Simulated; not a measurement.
This script for energies of removing a hydrogen of CH₆GeTe, SMILES [CH3][GeH2][TeH] with the program's Python interface holds a mistake.

Script `ch6gete.py`:
```python
"""X-H bond energies of CH6GeTe without relaxation."""

import dft


def energy_of(molecule, charge=0, unpaired=0):
    calc = (
        molecule.calculation()
        .basis(gaussian="def2-TZVP")
        .functional("r2scan")
    )
    if charge:
        calc = calc.charge(charge)
    if unpaired:
        calc = calc.spin("collinear", total=unpaired)
    return calc.run(outdir="tmp", threads=1).report["free_energy_ev"]

def without(molecule, index):
    rest = dft.Crystal.molecule()
    for i, site in enumerate(molecule.cartesian_sites):
        if i != index:
            rest = rest.atom(site.symbol, site.position_ang)
    return rest

geometry_ang = [
    ("C", (-0.4966, 0.8638, -0.6389)),
    ("Ge", (0.4154, -0.744, -0.294)),
    ("Te", (1.3816, -0.6396, 2.0513)),
    ("H", (-0.9063, 0.8794, -1.6738)),
    ("H", (0.1559, 1.76, -0.5971)),
    ("H", (-1.3575, 1.0458, 0.0936)),
    ("H", (1.5842, -0.9079, -1.3274)),
    ("H", (-0.5198, -1.9228, -0.3984)),
    ("H", (-0.1684, -0.3809, 2.7676)),
]
mol = dft.Crystal.molecule()
for symbol, xyz in geometry_ang:
    mol = mol.atom(symbol, xyz)

whole = energy_of(mol, 0)
hydrogen = energy_of(dft.Crystal.molecule().atom("H", (0, 0, 0)), 0, 1)
print(f"E(molecule) = {whole:.5f} eV, E(H) = {hydrogen:.5f} eV")
for index in [5, 7, 8]:
    radical = energy_of(without(mol, index), 0, 1)
    print(f"H{index}: homolysis {96.485332 * (radical + hydrogen - whole):.1f} kJ/mol")
```

```console
$ python ch6gete.py
Traceback (most recent call last):
  File "ch6gete.py", line 40, in <module>
    whole = energy_of(mol, 0)
  File "ch6gete.py", line 16, in energy_of
    return calc.run(outdir="tmp", threads=1).report["free_energy_ev"]
           ~~~~~~~~^^^^^^^^^^^^^^^^^^^^^^^^^
TypeError: Calculation.run() got an unexpected keyword argument 'outdir'
$ echo $?
1
```

What is wrong, and how is it mended?

The fault: run() has no such keyword. The change:

```diff
--- before
+++ after
@@ -15,3 +15,3 @@
         calc = calc.spin("collinear", total=unpaired)
-    return calc.run(outdir="tmp", threads=1).report["free_energy_ev"]
+    return calc.run(threads=1).report["free_energy_ev"]
```

After the fix:

```console
$ python ch6gete.py
E(molecule) = -64949.22961 eV, E(H) = -13.60370 eV
H5: homolysis 463.1 kJ/mol
H7: homolysis 342.2 kJ/mol
H8: homolysis 295.0 kJ/mol
```

What to keep in mind:
- Total energies depend on the basis set; only differences at equal settings carry meaning.
- The geometry is a force-field or estimated start, not a minimum of this method, and the basis set is short of its limit. All parts are taken at fixed geometry, without zero-point energy.
- def2 sets replace the cores of elements past krypton by effective core potentials.
- The spin-orbit lowering of heavy atoms is left out.
- It ran for 2.8 min on 1 thread of Arm Neoverse V2 (shared host), peak memory 0.46 GiB.
